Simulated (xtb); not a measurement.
**GFN-FF run of PbH4 (SMILES [H][Pb]([H])([H])[H])**

Aim: the energy change on altering one bond length of PbH4 at GFN-FF, from 2 runs. 

The results are computed with xtb 6.7.1.

3 further runs of the same task are left out: 3 set aside as unsound or not needed.

### 1 The structure to begin with

PbH4: 5 atoms, total charge 0, spin state singlet. SMILES: `[H][Pb]([H])([H])[H]`. The shape comes from GFN2-xTB, which is rough for such elements, and wasn't checked as a minimum.

Bond lengths: Pb1–H2 1.721 Å, Pb1–H3 1.721 Å, Pb1–H4 1.721 Å, Pb1–H5 1.720 Å. Angles: H2–Pb1–H3 109.4°, H2–Pb1–H4 109.5°, H2–Pb1–H5 109.5°, H3–Pb1–H4 109.4°, H3–Pb1–H5 109.4°, H4–Pb1–H5 109.5°.

### 2 Energy and forces at GFN-FF

The input, coord:

```
$coord
     -0.001606267206      0.000226767135      0.000321253441  pb
      0.021410596992     -0.034600885342      3.252105276913  h
      3.058143787482      0.019672048957     -1.102560707413  h
     -1.546684141222      2.662680801381     -1.047078348394  h
     -1.531263976046     -2.647978732132     -1.102806371809  h
$end
```

Started as:

```sh
$ xtb coord --grad --gfnff | tee run.log
```

Log:

```text
* xtb version 6.7.1
[...]
         ::                     SUMMARY                     ::
         :::::::::::::::::::::::::::::::::::::::::::::::::::::
         :: total energy              -0.242171419718 Eh    ::
         :: gradient norm              0.012740150174 Eh/a0 ::
         ::.................................................::
         :: bond energy               -0.255756934547 Eh    ::
         :: angle energy               0.003321241940 Eh    ::
         :: torsion energy             0.000000000000 Eh    ::
         :: repulsion energy           0.011284194864 Eh    ::
         :: electrostat energy        -0.000001177770 Eh    ::
         :: dispersion energy         -0.001018744206 Eh    ::
         :: HB energy                  0.000000000000 Eh    ::
         :: XB energy                  0.000000000000 Eh    ::
         :: bonded atm energy          0.000000000000 Eh    ::
         :: external energy            0.000000000000 Eh    ::
         :: add. restraining           0.000000000000 Eh    ::
         :: total charge               0.000000000000 e     ::
[...]
molecular dipole:
                 x           y           z       tot (Debye)
 q only:        0.000      -0.000      -0.000       0.000
           -------------------------------------------------
          | TOTAL ENERGY               -0.242171419718 Eh   |
          | GRADIENT NORM               0.012740150174 Eh/α |
           -------------------------------------------------
########################################################################
[WARNING] Runtime exception occurred
-1- gfnff_setup: Could not read topology file.
########################################################################
[...]
```

Standard error:

```text
normal termination of xtb
```

Run time: 0.017 s. Hardware: 1 thread of Intel Xeon 6975P-C (Granite Rapids), shared host.

### 3 The distorted shape

The input, .CHRG:

```
0
```

The input, .UHF:

```
0
```

The input, mol.xyz:

```xyz
5

Pb     0.24196900     0.42049900     0.17528200
H      0.25414900     0.40206900     1.89605200
H      1.86111900     0.43078900    -0.40833800
H     -0.57565100     1.82940900    -0.37897800
H     -0.81031000    -1.40125000    -0.58358000
```

Started as:

```sh
$ xtb mol.xyz --grad --gff | tee out.txt
```

Log:

```text
* xtb version 6.7.1
[...]
         ::                     SUMMARY                     ::
         :::::::::::::::::::::::::::::::::::::::::::::::::::::
         :: total energy              -0.215776195764 Eh    ::
         :: gradient norm              0.066278914091 Eh/a0 ::
         ::.................................................::
         :: bond energy               -0.225384869487 Eh    ::
         :: angle energy               0.002494586802 Eh    ::
         :: torsion energy             0.000000000000 Eh    ::
         :: repulsion energy           0.008543562383 Eh    ::
         :: electrostat energy        -0.000292019292 Eh    ::
         :: dispersion energy         -0.001137456170 Eh    ::
         :: HB energy                  0.000000000000 Eh    ::
         :: XB energy                  0.000000000000 Eh    ::
         :: bonded atm energy          0.000000000000 Eh    ::
         :: external energy            0.000000000000 Eh    ::
         :: add. restraining           0.000000000000 Eh    ::
         :: total charge               0.000000000000 e     ::
[...]
molecular dipole:
                 x           y           z       tot (Debye)
 q only:        0.007       0.013       0.005       0.040
           -------------------------------------------------
          | TOTAL ENERGY               -0.215776195764 Eh   |
          | GRADIENT NORM               0.066278914091 Eh/α |
           -------------------------------------------------
########################################################################
[WARNING] Runtime exception occurred
-1- gfnff_setup: Could not read topology file.
########################################################################
[...]
```

Standard error:

```text
normal termination of xtb
```

It took 0.017 s on 1 thread of Intel Xeon 6975P-C (Granite Rapids), shared host.

### 4 Summary of results

At GFN-FF:

| quantity | value |
| --- | --- |
| first shape: steric energy (arbitrary zero) | -0.24217 Eh |
| first shape: dipole moment (from atomic charges) | 0.00 D |
| first shape: dispersion energy | -2.67 kJ/mol |
| first shape: largest force on an atom | 0.331 eV/Å |
| distorted shape: steric energy (arbitrary zero) | -0.21578 Eh |
| distorted shape: dipole moment (from atomic charges) | 0.04 D |
| distorted shape: dispersion energy | -2.99 kJ/mol |
| distorted shape: largest force on an atom | 2.578 eV/Å |
| energy change with the Pb1–H5 bond stretched from 1.720 to 2.236 Å | 0.718 eV |

With the Pb1–H5 bond stretched from 1.720 to 2.236 Å the energy rises by 0.72 eV (69.3 kJ/mol). The first shape isn't relaxed at this level, so the change isn't measured from a minimum. The largest force (first shape) is 0.33 eV/Å: the shape isn't a stationary point for this species at this level.
